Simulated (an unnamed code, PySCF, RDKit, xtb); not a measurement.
# CH7BN2O: which of the isomers drawn lies lowest?, part 2 of 2

Which of a sample of isomers of CH7BN2O is the most stable in the gas at 298.15 K, and what are its properties? The sample is small against all isomers, and the most stable one of this formula need not be in it. One structure proposed beforehand is put among the starts (marked given), to see whether the search confirms or beats it.

xtb, the unnamed code and PySCF; isolated molecules. Earlier steps stand in the parts before.

## (11) c800b at MP2/def2-TZVPP

input.yaml

```yaml
crystal:
  periodic: [false, false, false]
  atoms:
    - {symbol: C, position_ang: [-2.400204, 0.332960, -1.249229]}
    - {symbol: B, position_ang: [0.009297, -0.265570, -0.681527]}
    - {symbol: "N", position_ang: [-1.378135, -0.578683, -0.818305]}
    - {symbol: "N", position_ang: [0.509070, 1.037109, -0.938039]}
    - {symbol: O, position_ang: [0.930843, -1.231298, -0.322412]}
    - {symbol: H, position_ang: [-3.211225, -0.189968, -1.782791]}
    - {symbol: H, position_ang: [-1.977938, 1.059704, -1.960980]}
    - {symbol: H, position_ang: [-2.869358, 0.910251, -0.427135]}
    - {symbol: H, position_ang: [-1.724849, -1.447305, -0.433776]}
    - {symbol: H, position_ang: [1.497979, 1.226086, -0.865388]}
    - {symbol: H, position_ang: [-0.067010, 1.862299, -0.991213]}
    - {symbol: H, position_ang: [0.565457, -2.118138, -0.346551]}
basis:
  gaussian: {orbitals: def2-TZVPP}
correlation: {method: mp2, frozen_orbitals: {"N": 1, O: 1, C: 1, H: 0, B: 1}}
```

The run is started by

```sh
$ dft run input.yaml --threads 2 --pin off --max-ram 5220MiB --events-out events.jsonl --progress --plain --runs-dir runs
```

The log of the run, shortened:

```text
Warning: RAYON_NUM_THREADS=2 ignored (pool sized by the plan → 2); use --threads N
Functional definition: HF
  name "HF"
[...]
1511 factors; integrals over basis functions are off by at most 1.2e-3 eV
[...]
mean field -6820.02785331 eV, -250.6314008284 hartree, gradient 1.4e-6 eV, S^2 0.000000; 0 other end points of the search recorded, 0 dependent functions left out
5 core orbitals not correlated: weight in the atoms' cores, before any rotation towards them, 1.000 or more for the frozen orbitals, at most 0.000 for the correlated occupied ones
reference -6820.02785331 eV, -250.6314008284 hartree; 15, 15 occupied and 233, 233 virtual orbitals, 1511 factors
second order -25.56910828 eV of doubles, -0.00000000 eV of singles
Total energy: -6845.59696160 eV, -251.5710482264 hartree
```

It took 7.5 s on 2 threads of Arm Neoverse V1, shared host.

## (12) c849a at CCSD(T)/def2-SVP

input.yaml

```yaml
crystal:
  periodic: [false, false, false]
  atoms:
    - {symbol: C, position_ang: [0.818995, 1.603627, -0.200336]}
    - {symbol: B, position_ang: [-0.466389, -0.419150, 0.125531]}
    - {symbol: N, position_ang: [0.652768, -1.242350, -0.180909]}
    - {symbol: "N", position_ang: [-1.736246, -0.955512, 0.460517]}
    - {symbol: O, position_ang: [-0.372392, 0.960024, 0.112415]}
    - {symbol: H, position_ang: [0.661451, 2.691934, -0.147788]}
    - {symbol: H, position_ang: [1.634214, 1.351020, 0.505356]}
    - {symbol: H, position_ang: [1.171535, 1.367535, -1.223267]}
    - {symbol: H, position_ang: [1.561025, -0.877010, -0.421627]}
    - {symbol: H, position_ang: [0.612434, -2.250070, -0.179298]}
    - {symbol: H, position_ang: [-1.948779, -1.939119, 0.509294]}
    - {symbol: H, position_ang: [-2.511614, -0.346128, 0.673913]}
basis:
  gaussian: {orbitals: def2-SVP}
total_charge: 0
correlation: {method: ccsd_t, frozen_orbitals: {"N": 1, O: 1, C: 1, H: 0, B: 1}}
```

The run is started by

```sh
$ dft run input.yaml --threads 2 --pin off --max-ram 5220MiB --events-out events.jsonl --progress --plain --runs-dir runs
```

The log of the run, shortened:

```text
Warning: RAYON_NUM_THREADS=2 ignored (pool sized by the plan → 2); use --threads N
Functional definition: HF
  name "HF"
[...]
1065 factors; integrals over basis functions are off by at most 1.5e-3 eV
[...]
mean field -6811.90272213 eV, -250.3328077646 hartree, gradient 1.4e-6 eV, S^2 0.000000; 0 other end points of the search recorded, 0 dependent functions left out
5 core orbitals not correlated: weight in the atoms' cores, before any rotation towards them, 1.000 or more for the frozen orbitals, at most 0.000 for the correlated occupied ones
reference -6811.90272213 eV, -250.3328077646 hartree; 15, 15 occupied and 85, 85 virtual orbitals, 1065 factors
second order -20.34267855 eV of doubles, -0.00000000 eV of singles
cycle   1  -21.01165779 eV  change   -6.7e-1 eV  update   9.1e-2
[...]
cycle   9  -21.58753901 eV  change    5.4e-6 eV  update   7.7e-6
perturbative correction -0.55201183 eV, -0.0202860604 hartree
Total energy: -6834.04227297 eV, -251.1464212512 hartree
```

It took 12 s on 2 threads of Arm Neoverse V1, shared host.

## (13) The ranking

Energies in kcal/mol from c800a; G adds the thermal terms to the CCSD(T)/def2-SVP + MP2/def2-TZVPP - MP2/def2-SVP energy. The columns left of the relaxed level are at the tight-binding geometries.

```
label   SMILES     spin  GFN2-xTB  HF/STO-3G  r2SCAN-D4/def2-SVP  PBE0-D4/def2-SVP  HF/def2-SVP  MP2/def2-SVP  CCSD(T)/def2-SVP + MP2/def2-TZVPP - MP2/def2-SVP     G  share at equilibrium     T1
c800a  CNB(N)O  singlet       0.0        0.0                 0.0               0.0          0.0           0.0                                               0.0   0.0                51.6 %  0.011
c800b  CNB(N)O  singlet       0.6        1.1                 0.2               0.0          0.4           0.0                                              -0.1   0.0                48.2 %  0.011
c849a  COB(N)N  singlet       4.6       -1.1                 3.5               4.1          3.1           4.8                                               3.7   3.3                 0.2 %  0.011
c892b  NCB(N)O  singlet      23.3       22.5                17.6              16.1         20.8          17.2                                              16.5  18.3               < 0.1 %  0.011
```

Lowest found: c800a, `CNB(N)O`, a singlet of point group C1. Bond lengths: C1–N3 1.436 Å, B2–N3 1.420 Å, B2–N4 1.428 Å, B2–O5 1.382 Å, C1–H6 1.106 Å, C1–H7 1.106 Å, C1–H8 1.098 Å, N3–H9 1.011 Å, N4–H10 1.009 Å, N4–H11 1.009 Å, O5–H12 0.959 Å. Some angles: C1–N3–B2 125.4°, N3–B2–N4 121.2°, N3–B2–O5 117.2°, N4–B2–O5 121.6°, C1–N3–H9 115.2°, B2–N3–H9 119.5°, N3–C1–H6 112.8°, N3–C1–H7 112.7°, N3–C1–H8 109.0°, B2–N4–H10 123.3°.

```xyz
12

C    -0.8589   -1.2213    0.8944
B     0.9881    0.4026    0.2689
N    -0.3761    0.0156    0.3473
N     1.3748    1.6289   -0.3531
O     1.9221   -0.4632    0.8054
H    -1.5235   -1.0736    1.7661
H    -1.4161   -1.8269    0.1553
H    -0.0032   -1.8209    1.2327
H    -1.0904    0.6384   -0.0034
H     2.3108    2.0029   -0.3058
H     0.7063    2.2906   -0.7192
H     2.8255   -0.1792    0.6565
```

## (14) Density, orbitals and dipole (PBE0/def2-TZVPD)

input.yaml

```yaml
crystal:
  periodic: [false, false, false]
  atoms:
    - {symbol: C, position_ang: [-0.858932, -1.221301, 0.894370]}
    - {symbol: B, position_ang: [0.988109, 0.402631, 0.268854]}
    - {symbol: N, position_ang: [-0.376079, 0.015608, 0.347310]}
    - {symbol: N, position_ang: [1.374809, 1.628888, -0.353100]}
    - {symbol: O, position_ang: [1.922062, -0.463212, 0.805367]}
    - {symbol: H, position_ang: [-1.523542, -1.073566, 1.766131]}
    - {symbol: H, position_ang: [-1.416132, -1.826867, 0.155258]}
    - {symbol: H, position_ang: [-0.003249, -1.820891, 1.232700]}
    - {symbol: H, position_ang: [-1.090397, 0.638406, -0.003436]}
    - {symbol: H, position_ang: [2.310762, 2.002943, -0.305758]}
    - {symbol: H, position_ang: [0.706319, 2.290593, -0.719180]}
    - {symbol: H, position_ang: [2.825500, -0.179198, 0.656501]}
basis:
  gaussian: {orbitals: def2-TZVPD}
output: {forces: true, orbitals: {seedname: orbitals}}
hamiltonian: {xc: {name: PBE0}}
```

The run is started by

```sh
$ dft run input.yaml --threads 2 --pin off --max-ram 5220MiB --events-out events.jsonl --progress --plain --runs-dir runs
```

The log of the run, shortened:

```text
Warning: RAYON_NUM_THREADS=2 ignored (pool sized by the plan → 2); use --threads N
Functional definition: PBE0
  name "PBE0"
[...]
1238 factors; their error is unknown
[...]
mean field -6852.93000093 eV, -251.8405324515 hartree, gradient 1.7e-5 eV, S^2 0.000000; 0 other end points of the search recorded, 0 dependent functions left out
[...]
reference -6852.93004175 eV, -251.8405339517 hartree; 20, 20 occupied and 231, 231 virtual orbitals, 1238 factors
[...]
Atom 7 at    -0.003249    -1.820891     1.232700 Å, force    -0.228385     0.152802    -0.087688 eV/Å
Atom 8 at    -1.090397     0.638406    -0.003436 Å, force     0.181001    -0.161343     0.089446 eV/Å
Atom 9 at     2.310762     2.002943    -0.305758 Å, force    -0.244027    -0.095708    -0.013249 eV/Å
Atom 10 at     0.706319     2.290593    -0.719180 Å, force     0.178116    -0.168521     0.094285 eV/Å
Atom 11 at     2.825500    -0.179198     0.656501 Å, force    -0.060703    -0.052622     0.036480 eV/Å
Dipole moment:     0.045727     0.355403    -0.148504 e Å
```

Run time: 8.7 s. Hardware: 2 threads of Arm Neoverse V1, shared host; peak memory 0.66 GiB.

## (15) Frequencies after a tight-binding relaxation (GFN2-xTB)

start.xyz

```xyz
12
c800a
C     -0.858932    -1.221301     0.894370
B      0.988109     0.402631     0.268854
N     -0.376079     0.015608     0.347310
N      1.374809     1.628888    -0.353100
O      1.922062    -0.463212     0.805367
H     -1.523542    -1.073566     1.766131
H     -1.416132    -1.826867     0.155258
H     -0.003249    -1.820891     1.232700
H     -1.090397     0.638406    -0.003436
H      2.310762     2.002943    -0.305758
H      0.706319     2.290593    -0.719180
H      2.825500    -0.179198     0.656501
```

The run is started by

```sh
$ xtb start.xyz --gfn 2 --ohess tight
```

The log of the run, shortened:

```text
[...]
         ::                     SUMMARY                     ::
         :::::::::::::::::::::::::::::::::::::::::::::::::::::
         :: total energy             -16.933169249530 Eh    ::
         :: gradient norm              0.000180977615 Eh/a0 ::
         :: HOMO-LUMO gap              7.084377129290 eV    ::
         ::.................................................::
         :: SCC energy               -17.120539899101 Eh    ::
         :: -> isotropic ES            0.076642790818 Eh    ::
         :: -> anisotropic ES          0.006170742893 Eh    ::
         :: -> anisotropic XC          0.005167774046 Eh    ::
         :: -> dispersion             -0.005232921109 Eh    ::
         :: repulsion energy           0.187370649571 Eh    ::
         :: add. restraining           0.000000000000 Eh    ::
         :: total charge              -0.000000000000 e     ::
         :::::::::::::::::::::::::::::::::::::::::::::::::::::
[...]
          | TOTAL ENERGY              -16.933169249530 Eh   |
          | TOTAL ENTHALPY            -16.828304318623 Eh   |
          | TOTAL FREE ENERGY         -16.866307904319 Eh   |
          | GRADIENT NORM               0.000180977457 Eh/α |
[...]
```

## (16) Electronic excitations (TD-CAM-B3LYP/def2-SVPD)

An in-house driver calls PySCF's response routines at TD-CAM-B3LYP/def2-SVPD; it has no typed input.

The log of the run:

```text
coarse grid: 9728 points
cycle   1  E = -251.6113678459  dE =  5.799e-01  |g| = 7.168e-01  |ddm| = 4.903e+00
cycle   2  E = -251.5794586547  dE =  3.191e-02  |g| = 8.628e-01  |ddm| = 1.419e+00
cycle   3  E = -251.7178245672  dE = -1.384e-01  |g| = 6.733e-02  |ddm| = 7.201e-01
cycle   4  E = -251.7184320573  dE = -6.075e-04  |g| = 3.803e-02  |ddm| = 9.374e-02
cycle   5  E = -251.7187281794  dE = -2.961e-04  |g| = 5.337e-03  |ddm| = 3.866e-02
cycle   6  E = -251.7187343032  dE = -6.124e-06  |g| = 1.058e-03  |ddm| = 8.813e-03
final grid: 93216 points
cycle   7  E = -251.7585749371  dE = -2.584e-05  |g| = 4.411e-03  |ddm| = 5.980e-02
cycle   8  E = -251.7585747473  dE =  1.898e-07  |g| = 4.699e-03  |ddm| = 9.911e-03
cycle   9  E = -251.7585791643  dE = -4.417e-06  |g| = 1.972e-04  |ddm| = 4.201e-03
cycle  10  E = -251.7585791732  dE = -8.956e-09  |g| = 1.285e-04  |ddm| = 5.250e-04
cycle  11  E = -251.7585791774  dE = -4.127e-09  |g| = 1.818e-05  |ddm| = 2.355e-04
cycle  12  E = -251.7585791774  dE = -8.919e-11  |g| = 8.565e-06  |ddm| = 4.219e-05
converged SCF energy = -251.7585791774

Static polarisability (au): isotropic 49.007, principal 39.551 47.932 59.539

Singlet excitations
state   eV       nm        f      main configurations
  1   5.5431    223.7   0.00304   H->L 0.87
  2   6.4778    191.4   0.01091   H-1->L 0.44, H->L+1 0.44
  3   6.8623    180.7   0.00027   H->L+2 0.30, H->L+1 0.28, H-1->L 0.24
  4   7.0744    175.3   0.00798   H->L+2 0.55, H-1->L 0.21, H->L+1 0.12
  5   7.6908    161.2   0.02089   H->L+3 0.40, H-1->L+2 0.17, H->L+4 0.15
  6   7.9740    155.5   0.03171   H->L+4 0.61, H-1->L+2 0.12, H->L+3 0.08
  7   7.9854    155.3   0.00753   H-1->L+1 0.28, H->L+3 0.25, H-1->L+2 0.10
  8   8.4090    147.4   0.03495   H->L+5 0.48, H->L+6 0.19, H->L+8 0.09

Triplet excitations (Tamm-Dancoff, eV): 5.3803 6.2329 6.7484
```

The roots found:

```
excited state  energy (eV)  strength
            1        5.543    0.0030
            2        6.478    0.0109
            3        6.862    0.0003
            4        7.074    0.0080
            5        7.691    0.0209
            6        7.974    0.0317
            7        7.985    0.0075
            8        8.409    0.0350
```

## (17) NMR shieldings (GIAO PBE0/pcSseg-1)

An in-house driver calls PySCF's response routines at GIAO PBE0/pcSseg-1; it has no typed input.

The log of the run:

```text
coarse grid: 9728 points
cycle   1  E = -251.5667010947  dE =  5.428e-01  |g| = 7.549e-01  |ddm| = 2.821e+00
cycle   2  E = -251.4903968448  dE =  7.630e-02  |g| = 1.008e+00  |ddm| = 1.103e+00
cycle   3  E = -251.6776409826  dE = -1.872e-01  |g| = 8.539e-02  |ddm| = 6.513e-01
cycle   4  E = -251.6787654322  dE = -1.124e-03  |g| = 3.716e-02  |ddm| = 6.684e-02
cycle   5  E = -251.6790256417  dE = -2.602e-04  |g| = 6.957e-03  |ddm| = 2.359e-02
cycle   6  E = -251.6790352422  dE = -9.601e-06  |g| = 1.587e-03  |ddm| = 5.100e-03
final grid: 93216 points
cycle   7  E = -251.7096576980  dE = -2.093e-05  |g| = 9.218e-03  |ddm| = 1.559e-02
cycle   8  E = -251.7096423274  dE =  1.537e-05  |g| = 1.286e-02  |ddm| = 1.254e-02
cycle   9  E = -251.7096748406  dE = -3.251e-05  |g| = 8.770e-04  |ddm| = 7.317e-03
cycle  10  E = -251.7096749815  dE = -1.409e-07  |g| = 1.521e-04  |ddm| = 5.668e-04
cycle  11  E = -251.7096749852  dE = -3.770e-09  |g| = 4.699e-05  |ddm| = 9.802e-05
cycle  12  E = -251.7096749857  dE = -4.275e-10  |g| = 1.333e-05  |ddm| = 3.304e-05
converged SCF energy = -251.7096749857

GIAO shielding tensors (ppm)
atom      isotropic    diamagn.    paramagn.     s11        s22        s33       span
  0 C      155.922     242.075     -86.153    130.402    151.896    185.469     55.066
  1 B       79.774     195.370    -115.596     62.638     77.856     98.829     36.192
  2 N      214.477     321.641    -107.164    180.608    205.692    257.131     76.523
  3 N      224.155     318.076     -93.921    198.733    203.772    269.960     71.227
  4 O      262.681     386.207    -123.526    211.992    277.576    298.474     86.483
  5 H       28.820      27.524       1.296     23.571     26.797     36.091     12.520
  6 H       28.831      28.294       0.537     23.575     26.777     36.141     12.565
  7 H       27.947      28.522      -0.575     23.262     28.341     32.239      8.977
  8 H       30.576      34.605      -4.029     21.836     31.432     38.460     16.624
  9 H       30.433      30.816      -0.384     24.084     27.071     40.143     16.058
 10 H       30.265      32.414      -2.149     23.526     27.782     39.487     15.961
 11 H       29.528      31.162      -1.634     22.759     26.090     39.734     16.976
```

Isotropic shieldings, averaged over atoms that the bond graph makes equivalent (absolute, not shifts):

```
     atoms  shielding (ppm)
        C1            155.9
        B2             79.8
        N3            214.5
        N4            224.2
        O5            262.7
H6, H7, H8            28.53
        H9            30.58
  H10, H11            30.35
       H12            29.53
```

## (18) The cation at the same geometry (PBE0/def2-TZVPD)

Edit input.yaml of step 14 so:

```diff
@@ -16,4 +16,9 @@
 basis:
-  gaussian: {orbitals: def2-TZVPD}
-output: {forces: true, orbitals: {seedname: orbitals}}
-hamiltonian: {xc: {name: PBE0}}
+  gaussian:
+    orbitals: def2-TZVPD
+total_charge: 1
+magnetization:
+  spin_polarized: true
+  initial_magnetization: 1
+hamiltonian:
+  xc: {name: PBE0}
```

The run is started by

```sh
$ dft run input.yaml --threads 2 --pin off --max-ram 5220MiB --events-out events.jsonl --progress --plain --runs-dir runs
```

The log of the run, shortened:

```text
Warning: RAYON_NUM_THREADS=2 ignored (pool sized by the plan → 2); use --threads N
Functional definition: PBE0
  name "PBE0"
[...]
1238 factors; their error is unknown
[...]
mean field -6844.45321244 eV, -251.5290162203 hartree, gradient 4.1e-5 eV, S^2 0.764699; 0 other end points of the search recorded, 0 dependent functions left out
reference -6844.45324890 eV, -251.5290175601 hartree; 20, 19 occupied and 231, 232 virtual orbitals, 1238 factors
Total energy: -6844.45324890 eV, -251.5290175601 hartree
```

Run time: 15 s. Hardware: 2 threads of Arm Neoverse V1, shared host; peak memory 0.75 GiB.

Difference from the parent: 8.48 eV.

## (19) The anion at the same geometry (PBE0/def2-TZVPD)

Edit input.yaml of step 18 so:

```diff
@@ -1 +1,4 @@
+basis:
+  gaussian:
+    orbitals: def2-TZVPD
 crystal:
@@ -5,4 +8,4 @@
     - {symbol: B, position_ang: [0.988109, 0.402631, 0.268854]}
-    - {symbol: N, position_ang: [-0.376079, 0.015608, 0.347310]}
-    - {symbol: N, position_ang: [1.374809, 1.628888, -0.353100]}
+    - {symbol: "N", position_ang: [-0.376079, 0.015608, 0.347310]}
+    - {symbol: "N", position_ang: [1.374809, 1.628888, -0.353100]}
     - {symbol: O, position_ang: [1.922062, -0.463212, 0.805367]}
@@ -15,6 +18,3 @@
     - {symbol: H, position_ang: [2.825500, -0.179198, 0.656501]}
-basis:
-  gaussian:
-    orbitals: def2-TZVPD
-total_charge: 1
+total_charge: -1
 magnetization:
@@ -24 +24,3 @@
   xc: {name: PBE0}
+scf:
+  lower_state_search: "off"
```

The run is started by

```sh
$ dft run input.yaml --threads 2 --pin off --max-ram 5220MiB --events-out events.jsonl --progress --plain --runs-dir runs
```

The log of the run, shortened:

```text
Warning: RAYON_NUM_THREADS=2 ignored (pool sized by the plan → 2); use --threads N
Functional definition: PBE0
  name "PBE0"
[...]
1238 factors; their error is unknown
[...]
a density is far from that of the atoms, so the factors are made again for it
1778 factors; integrals over basis functions are off by at most 1.3e-3 eV
[...]
mean field -6852.23454739 eV, -251.8149750051 hartree, gradient 1.7e-6 eV, S^2 0.750120; 0 other end points of the search recorded, 0 dependent functions left out
reference -6852.23458772 eV, -251.8149764873 hartree; 21, 20 occupied and 230, 231 virtual orbitals, 1778 factors
Total energy: -6852.23458772 eV, -251.8149764873 hartree
Checks for a lower state left out: stability, starts, cluster_reference, orbital_swaps, neighbouring_geometries, increment
```

Wall time 18 s (2 threads of Arm Neoverse V1, shared host); peak memory 0.82 GiB.

Parent less the species with the added electron: -0.70 eV. The extra electron isn't bound at this geometry, so the number measures the basis, not the molecule.

## (20) The triplet at the same geometry (PBE0/def2-TZVPD)

Edit input.yaml of step 19 so:

```diff
@@ -1,4 +1 @@
-basis:
-  gaussian:
-    orbitals: def2-TZVPD
 crystal:
@@ -8,3 +5,3 @@
     - {symbol: B, position_ang: [0.988109, 0.402631, 0.268854]}
-    - {symbol: "N", position_ang: [-0.376079, 0.015608, 0.347310]}
+    - {symbol: N, position_ang: [-0.376079, 0.015608, 0.347310]}
     - {symbol: "N", position_ang: [1.374809, 1.628888, -0.353100]}
@@ -18,9 +15,5 @@
     - {symbol: H, position_ang: [2.825500, -0.179198, 0.656501]}
-total_charge: -1
-magnetization:
-  spin_polarized: true
-  initial_magnetization: 1
-hamiltonian:
-  xc: {name: PBE0}
-scf:
-  lower_state_search: "off"
+basis:
+  gaussian: {orbitals: def2-TZVPD}
+magnetization: {spin_polarized: true, initial_magnetization: 2}
+hamiltonian: {xc: {name: PBE0}}
```

The run is started by

```sh
$ dft run input.yaml --threads 2 --pin off --max-ram 5220MiB --events-out events.jsonl --progress --plain --runs-dir runs
```

The log of the run, shortened:

```text
Warning: RAYON_NUM_THREADS=2 ignored (pool sized by the plan → 2); use --threads N
Functional definition: PBE0
  name "PBE0"
[...]
1238 factors; their error is unknown
[...]
mean field -6847.85777666 eV, -251.6541316475 hartree, gradient 2.7e-5 eV, S^2 2.017475; 4 other end points of the search recorded, 0 dependent functions left out
reference -6847.85782400 eV, -251.6541333871 hartree; 21, 19 occupied and 230, 232 virtual orbitals, 1238 factors
Total energy: -6847.85782400 eV, -251.6541333871 hartree
```

Run time: 21 s. Hardware: 2 threads of Arm Neoverse V1, shared host; peak memory 0.77 GiB.

It lies 5.07 eV above the singlet.

## (21) Outcome

This closing draws on all 2 parts.

| quantity | value |
| --- | --- |
| lowest structure found | CNB(N)O, singlet, C1 |
| next finalist | CNB(N)O, singlet, 0.0 kcal/mol higher in G |
| share at equilibrium, among the finalists | 51.6 % |
| funnel | 74 starts, 58 minima at GFN2-xTB, 12 screening runs, 4 relaxed, 4 ranked |
| harmonic wavenumbers, lowest and highest (PBE0-D4/def2-SVP) | 76 and 3962 cm⁻¹ |
| rotational constants, same geometry | 0.2993, 0.1223, 0.0883 cm⁻¹ |
| dipole moment (PBE0/def2-TZVPD) | 1.86 D |
| HOMO energy (PBE0/def2-TZVPD) | -6.39 eV |
| LUMO energy (PBE0/def2-TZVPD) | -0.14 eV |
| HOMO–LUMO gap (PBE0/def2-TZVPD) | 6.25 eV |
| lowest excitation (TD-CAM-B3LYP/def2-SVPD) | 5.54 eV (f = 0.003) |
| strongest of the states computed, same level | 8.41 eV (f = 0.035) |
| lowest triplet excitation, same level, Tamm-Dancoff | 5.38 eV |
| vertical ionisation energy | 8.48 eV |
| vertical electron affinity | -0.70 eV (unbound: the value depends on the basis) |
| vertical triplet less singlet | +5.07 eV |

In words: The search ends on `CNB(N)O`. The next finalist is drawn with the same bonds. At 0.0 kcal/mol the two aren't resolved. GFN2-xTB, r2SCAN-D4/def2-SVP, PBE0-D4/def2-SVP, HF/def2-SVP and MP2/def2-SVP already put its bonding pattern lowest among the structures in one piece; HF/STO-3G favours the singlet COB(N)N. 2 minima inside the window were never screened. The search beats the structure proposed beforehand. Lowest found is not proven lowest: the search is finite, and each finalist counts with one conformer.
